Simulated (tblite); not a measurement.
**GFN2-xTB run of TiHSCl2F (SMILES [F][Ti]([SH])([Cl])[Cl])**

What is the vertical singlet–triplet gap of TiHSCl2F at GFN2-xTB? The job is set up through a Python script.

The calculation is run with tblite 0.8.0.

7 further runs of the same task are left out: 7 set aside as unsound or not needed.

### Step 1. Starting point

The species is TiHSCl2F (6 atoms), meant as a singlet with charge 0. SMILES: `[F][Ti]([SH])([Cl])[Cl]`. The shape is that of a PBE0-D4/def2-TZVP optimisation. This is one conformer, not always the lowest.

Bond lengths: F1–Ti2 1.736 Å, Ti2–S3 2.261 Å, Ti2–Cl4 2.171 Å, Ti2–Cl5 2.177 Å, S3–H6 1.349 Å. Angles: F1–Ti2–S3 107.5°, F1–Ti2–Cl4 113.0°, F1–Ti2–Cl5 109.5°, S3–Ti2–Cl4 106.9°, S3–Ti2–Cl5 109.7°, Cl4–Ti2–Cl5 110.0°, Ti2–S3–H6 89.8°.

### Step 2. Energy and forces at GFN2-xTB

The input, xtb_job.py:

```python
"""GFN2-xTB energy and gradient"""
import json
import numpy as np
from tblite.interface import Calculator

symbols = ["F", "Ti", "S", "Cl", "Cl", "H"]
numbers = np.array([9, 22, 16, 17, 17, 1])
positions = np.array([  # bohr
    [-2.960067, 0.105636, 1.634613],
    [-0.598665, 0.093730, -0.642129],
    [3.004854, -1.210748, 1.248542],
    [-1.344540, -2.517871, -3.715768],
    [-0.093352, 3.898883, -2.120840],
    [2.071518, -0.490762, 3.508277],
])

xtb = Calculator("GFN2-xTB", numbers, positions, charge=0, uhf=0)
xtb.set("accuracy", 0.1)
xtb.add("spin-polarization", 1.0)
result = xtb.singlepoint()

print(f"E(total): {result.get('energy') * 27.211386:.8f} eV")
eps = np.atleast_2d(result.get("orbital-energies")) * 27.211386
occ = np.atleast_2d(result.get("orbital-occupations"))
filled = occ.sum(axis=0) if eps.shape[0] == 1 else occ[0]
homo = np.nonzero(filled > 0.5)[0].max()
print(f"HOMO {eps[0, homo]:.4f} eV")
if homo + 1 < eps.shape[1]:
    print(f"LUMO {eps[0, homo + 1]:.4f} eV, gap {eps[0, homo + 1] - eps[0, homo]:.4f} eV")
mu = result.get("dipole") * 2.541746
print(f"dipole: {np.linalg.norm(mu):.4f} D, components " + " ".join(f"{c:.4f}" for c in mu))
q = result.get("charges")
g = result.get("gradient")
print("atom     charge      dE/dx        dE/dy        dE/dz   (Eh/bohr)")
for i, s in enumerate(symbols):
    print(f"{s:<2}{i + 1:<3} {q[i]:9.4f} {g[i, 0]:12.7f} {g[i, 1]:12.7f} {g[i, 2]:12.7f}")
print(f"gradient norm {np.linalg.norm(g):.6f} Eh/bohr")
out = {k: np.asarray(result.get(k)).tolist() for k in ("energy", "gradient", "charges", "dipole", "orbital-energies", "orbital-occupations")}
out.update(symbols=symbols, positions=(positions * 0.529177210903).tolist())
json.dump(out, open("results.json", "w"))
```

Command:

```sh
python xtb_job.py
```

Log:

```text
------------------------------------------------------------
  cycle        total energy    energy error   density error
------------------------------------------------------------
      1     -19.19938653526  -1.9242286E+01   2.2778718E-01
      2     -19.42070255500  -2.2131602E-01   1.2470738E-01
      3     -19.42541992647  -4.7173715E-03   4.6473332E-02
      4     -19.42620482572  -7.8489925E-04   1.7176160E-02
      5     -19.42533713654   8.6768918E-04   1.6167978E-02
      6     -19.42644795406  -1.1108175E-03   4.9145732E-03
      7     -19.42650089943  -5.2945367E-05   2.6361722E-03
      8     -19.42650544302  -4.5435924E-06   1.5297841E-03
      9     -19.42651703552  -1.1592494E-05   5.9289808E-04
     10     -19.42651857448  -1.5389604E-06   2.4175169E-04
     11     -19.42651869430  -1.1981822E-07   1.1619181E-04
     12     -19.42651871530  -2.1005917E-08   2.6802484E-05
     13     -19.42651871697  -1.6630501E-09   1.5558722E-05
     14     -19.42651871811  -1.1456898E-09   2.6413022E-05
     15     -19.42651871847  -3.5487346E-10   9.0724551E-06
     16     -19.42651871857  -1.0274093E-10   1.9668615E-06
------------------------------------------------------------

 total:                                   0.017 sec
E(total): -528.62249949 eV
HOMO -11.6243 eV
LUMO -9.5906 eV, gap 2.0337 eV
dipole: 1.0542 D, components -0.4280 0.2831 0.9208
atom     charge      dE/dx        dE/dy        dE/dz   (Eh/bohr)
F 1     -0.3711   -0.0093924    0.0009264    0.0070919
Ti2      0.9774    0.0154378   -0.0055141    0.0113229
S 3     -0.2927   -0.0026223    0.0001813   -0.0041040
Cl4     -0.2528   -0.0025291   -0.0100331   -0.0097260
Cl5     -0.2624    0.0009104    0.0138909   -0.0042127
H 6      0.2016   -0.0018045    0.0005485   -0.0003722
gradient norm 0.031256 Eh/bohr
```

Run time: 0.18 s. Hardware: 1 thread of Intel Xeon at 2.70GHz, shared host.

### Step 3. The triplet at the same level

The input, script.py:

```python
"""GFN2-xTB energy and gradient"""
import json
import numpy as np
from tblite.interface import Calculator
from tblite.interface import symbols_to_numbers

geometry = """
F     -1.566400     0.055900     0.865000
Ti    -0.316800     0.049600    -0.339800
S      1.590100    -0.640700     0.660700
Cl    -0.711500    -1.332400    -1.966300
Cl    -0.049400     2.063200    -1.122300
H      1.096200    -0.259700     1.856500
"""
lines = [l.split() for l in geometry.strip().splitlines()]
symbols = [l[0] for l in lines]
numbers = np.array(symbols_to_numbers(symbols))
positions = np.array([l[1:4] for l in lines], float) / 0.529177210903

calculator = Calculator("GFN2-xTB", numbers, positions, charge=0, uhf=2)
calculator.set("verbosity", 0)
calculator.set("accuracy", 0.1)
calculator.add("spin-polarization", 1.0)
result = calculator.singlepoint()

print(f"Total energy: {result.get('energy') * 627.5095:.8f} kcal/mol")
eps = np.atleast_2d(result.get("orbital-energies")) * 27.211386
occ = np.atleast_2d(result.get("orbital-occupations"))
filled = occ.sum(axis=0) if eps.shape[0] == 1 else occ[0]
homo = np.nonzero(filled > 0.5)[0].max()
print(f"HOMO {eps[0, homo]:.4f} eV")
if homo + 1 < eps.shape[1]:
    print(f"LUMO {eps[0, homo + 1]:.4f} eV, gap {eps[0, homo + 1] - eps[0, homo]:.4f} eV")
mu = result.get("dipole") * 2.541746
print(f"dipole: {np.linalg.norm(mu):.4f} D, components " + " ".join(f"{c:.4f}" for c in mu))
q = result.get("charges")
g = result.get("gradient")
print("atom     charge      dE/dx        dE/dy        dE/dz   (Eh/bohr)")
for i, s in enumerate(symbols):
    print(f"{s:<2}{i + 1:<3} {q[i]:9.4f} {g[i, 0]:12.7f} {g[i, 1]:12.7f} {g[i, 2]:12.7f}")
print(f"gradient norm {np.linalg.norm(g):.6f} Eh/bohr")
out = {k: np.asarray(result.get(k)).tolist() for k in ("energy", "gradient", "charges", "dipole", "orbital-energies", "orbital-occupations")}
out.update(symbols=symbols, positions=(positions * 0.529177210903).tolist())
json.dump(out, open("results.json", "w"))
```

Command:

```sh
python script.py
```

Log:

```text
Total energy: -12130.03715702 kcal/mol
HOMO -9.0618 eV
LUMO -9.0490 eV, gap 0.0128 eV
dipole: 2.3914 D, components 1.7916 -0.3099 1.5533
atom     charge      dE/dx        dE/dy        dE/dz   (Eh/bohr)
F 1     -0.3888    0.0005620    0.0017712   -0.0029704
Ti2      0.6661    0.0241117   -0.0119213    0.0102277
S 3     -0.1019   -0.0219673    0.0076051   -0.0122892
Cl4     -0.1869    0.0003010    0.0032000    0.0044954
Cl5     -0.2041   -0.0019298   -0.0009588    0.0016660
H 6      0.2156   -0.0010775    0.0003039   -0.0011294
gradient norm 0.039652 Eh/bohr
```

Wall time 0.18 s (1 thread of Intel Xeon at 2.70GHz, shared host).

### Step 4. What came out

At GFN2-xTB:

| quantity | value |
| --- | --- |
| singlet: total energy | -19.42652 Eh |
| singlet: dipole moment | 1.05 D |
| singlet: HOMO energy | -11.62 eV |
| singlet: LUMO energy | -9.59 eV |
| singlet: HOMO–LUMO gap | 2.03 eV |
| singlet: largest force on an atom | 1.025 eV/Å |
| triplet: total energy | -19.33044 Eh |
| triplet: dipole moment | 2.39 D |
| triplet: HOMO energy (as the program lists it) | -9.06 eV |
| triplet: LUMO energy (as the program lists it) | -9.05 eV |
| triplet: largest force on an atom | 1.480 eV/Å |
| vertical energy of the triplet above the singlet | 2.614 eV |

At this shape the triplet lies 2.61 eV (252 kJ/mol) above the singlet. The largest force (singlet) is 1.02 eV/Å: the shape isn't a stationary point for this species at this level. Mulliken charges (singlet) run from -0.37 on F1 to +0.98 on Ti2. Mulliken charges (triplet) run from -0.39 on F1 to +0.67 on Ti2.
